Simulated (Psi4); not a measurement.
# C2H2BF (SMILES C#CBF) at PBE/def2-TZVP (sweep point 8)

What is the vertical ionisation energy of C2H2BF at PBE/def2-TZVP (sweep point 8)? Input form: a Python script.

The results are computed with Psi4 1.11.

4 further runs of the same task are left out: 4 set aside as unsound or not needed.

### 1 The system as given

C2H2BF: 6 atoms, total charge 0, spin state singlet. SMILES: `C#CBF`. Geometry: relaxed at PBE0-D4/def2-TZVP.

Bond lengths: C1–C2 1.206 Å, C2–B3 1.520 Å, B3–F4 1.320 Å, C1–H5 1.066 Å, B3–H6 1.195 Å. Angles: C1–C2–B3 177.2°, C2–B3–F4 119.6°, C2–C1–H5 179.5°, C2–B3–H6 122.2°, F4–B3–H6 118.2°.

### 2 A single-point energy at PBE/def2-TZVP (sweep point 8)

Input file c2h2bf.py:

```python
import psi4

psi4.set_memory('1600 MB')
psi4.set_num_threads(1)
psi4.core.set_output_file('psi4.out', False)

geom = psi4.geometry("""
C     -0.021100     0.988400    -1.258500
C      0.000900     0.222400    -0.327200
B      0.026000    -0.684600     0.891800
F      0.064900    -1.994400     0.729000
H     -0.040400     1.658500    -2.087600
H      0.011700    -0.254300     2.006400
symmetry c1
""")

psi4.set_options({
    'basis': 'def2-TZVP',
    'puream': True,
    'scf_type': 'pk',
    'dft_radial_points': 250,
    'dft_spherical_points': 1202,
})

energy_value, wavefunction = psi4.energy("pbe", return_wfn=True)
print(f'total energy {energy_value:.8f} hartree = {energy_value * 27.211386:.5f} eV')
```

Run with:

```bash
$ python c2h2bf.py
```

psi4.out:

```text
[...]
  Running in c1 symmetry.
[...]
  Nuclear repulsion =   82.590252321099513
[...]
  Multiplicity = 1
[...]
  Nalpha       = 14
  Nbeta        = 14
[...]
    Number of basis functions: 136
[...]
   @RKS iter   1:  -201.59744679270733   -4.25212e-01   5.91477e-03 ADIIS/DIIS
[...]
   @RKS iter   9:  -201.93203684860777   -1.92902e-07   7.72359e-07 DIIS
[...]
    Orbital Energies [Eh]
    ---------------------
    Doubly Occupied:
       1A    -24.274980     2A     -9.910727     3A     -9.889283
       4A     -6.571473     5A     -1.122151     6A     -0.697352
       7A     -0.538725     8A     -0.493756     9A     -0.442945
      10A     -0.420974    11A     -0.411866    12A     -0.309143
      13A     -0.285494    14A     -0.271225
[...]
  @RKS Final Energy:  -201.93203684860777
   => Energetics <=
    Nuclear Repulsion Energy =             82.5902523210995128
    One-Electron Energy =                -439.2959849971003905
    Two-Electron Energy =                 180.6022851677974472
    DFT Exchange-Correlation Energy =     -25.8285893404043243
    Empirical Dispersion Energy =           0.0000000000000000
    VV10 Nonlocal Energy =                  0.0000000000000000
    Total Energy =                       -201.9320368486077655
[...]
 Multipole Moments:
 ------------------------------------------------------------------------------------
     Multipole            Electronic (a.u.)      Nuclear  (a.u.)        Total (a.u.)
 ------------------------------------------------------------------------------------
 L = 1.  Multiply by 2.5417464519 to convert [e a0] to [Debye]
 Dipole X            :          0.0971177           -0.1124325           -0.0153148
 Dipole Y            :         -3.3165875            3.8390780            0.5224906
 Dipole Z            :          1.3110119           -1.6125021           -0.3014902
 Magnitude           :                                                    0.6034296
[...]
```

Standard output:

```text
total energy -201.93203685 hartree = -5494.85060 eV
```

Wall time 53 s (1 thread of AMD EPYC 9R45 (Zen 5), shared host); peak memory 1.1 GiB.

### 3 The doublet cation at the same level

Input file calc.py:

```python
import psi4

psi4.set_memory(1600000000)
psi4.set_num_threads(1)
psi4.core.set_output_file('psi4.out', False)

mol = psi4.geometry("""
1 2
C     -0.021100     0.988400    -1.258500
C      0.000900     0.222400    -0.327200
B      0.026000    -0.684600     0.891800
F      0.064900    -1.994400     0.729000
H     -0.040400     1.658500    -2.087600
H      0.011700    -0.254300     2.006400
units angstrom
symmetry c1
""")

psi4.set_options(dict(reference='uks', puream=True, scf_type='pk', dft_radial_points=250, dft_spherical_points=1202, maxiter=150))

e_tot = psi4.energy("pbe/def2-TZVP")
print('E =', round(e_tot, 9))
```

Run with:

```bash
$ python calc.py
```

psi4.out:

```text
[...]
  Running in c1 symmetry.
[...]
  Nuclear repulsion =   82.590252321099513
[...]
  Multiplicity = 2
[...]
  Nalpha       = 14
  Nbeta        = 13
[...]
    Number of basis functions: 136
[...]
   @UKS iter   1:  -201.15797093993680    1.42636e-02   5.64791e-03 DIIS/ADIIS
[...]
   @UKS iter  13:  -201.52783162201919   -2.90084e-08   4.39007e-07 DIIS
[...]
   @S^2 Observed:                7.529072591E-01
[...]
    Orbital Energies [Eh]
    ---------------------
    Alpha Occupied:
       1A    -24.516747     2A    -10.231335     3A    -10.209555
       4A     -6.837597     5A     -1.356728     6A     -1.016099
       7A     -0.809459     8A     -0.753602     9A     -0.702298
      10A     -0.672578    11A     -0.641022    12A     -0.588336
      13A     -0.571520    14A     -0.564802
    Alpha Virtual:
      15A     -0.360063    16A     -0.316917    17A     -0.208831
      18A     -0.158914    19A     -0.146151    20A     -0.128074
      21A     -0.100305    22A     -0.070627    23A     -0.061203
      24A     -0.030406    25A     -0.013814    26A      0.008728
[...]
  @UKS Final Energy:  -201.52783162201919
   => Energetics <=
    Nuclear Repulsion Energy =             82.5902523210995128
    One-Electron Energy =                -431.7364698922563093
    Two-Electron Energy =                 173.1232482783013893
    DFT Exchange-Correlation Energy =     -25.5048623291637888
    Empirical Dispersion Energy =           0.0000000000000000
    VV10 Nonlocal Energy =                  0.0000000000000000
    Total Energy =                       -201.5278316220191925
[...]
 Multipole Moments:
 ------------------------------------------------------------------------------------
     Multipole            Electronic (a.u.)      Nuclear  (a.u.)        Total (a.u.)
 ------------------------------------------------------------------------------------
 L = 1.  Multiply by 2.5417464519 to convert [e a0] to [Debye]
 Dipole X            :          0.0590543           -0.1124325           -0.0533782
 Dipole Y            :         -2.0183337            3.8390780            1.8207443
 Dipole Z            :          0.9490096           -1.6125021           -0.6634925
 Magnitude           :                                                    1.9386029
[...]
```

The script printed:

```text
E = -201.527831622
```

It took 2 min on 1 thread of AMD EPYC 9R45 (Zen 5), shared host; peak memory 1.2 GiB.

### 4 What came out

At PBE/def2-TZVP (sweep point 8):

```
                                          quantity          value
                      singlet C2H2BF: total energy  -201.93204 Eh
                     singlet C2H2BF: dipole moment         1.53 D
                       singlet C2H2BF: HOMO energy       -7.38 eV
                       singlet C2H2BF: LUMO energy       -2.85 eV
                     singlet C2H2BF: HOMO–LUMO gap        4.53 eV
                      doublet cation: total energy  -201.52783 Eh
doublet cation: HOMO energy (highest over α and β)      -15.07 eV
 doublet cation: LUMO energy (lowest over α and β)      -14.54 eV
                              doublet cation: ⟨S²⟩          0.753
vertical ionisation energy (to the doublet cation)      10.999 eV
```

In words: The vertical ionisation energy comes to 11.00 eV (1061 kJ/mol). −ε(HOMO) before ionisation, 7.38 eV, is 3.62 eV below this ionisation energy.
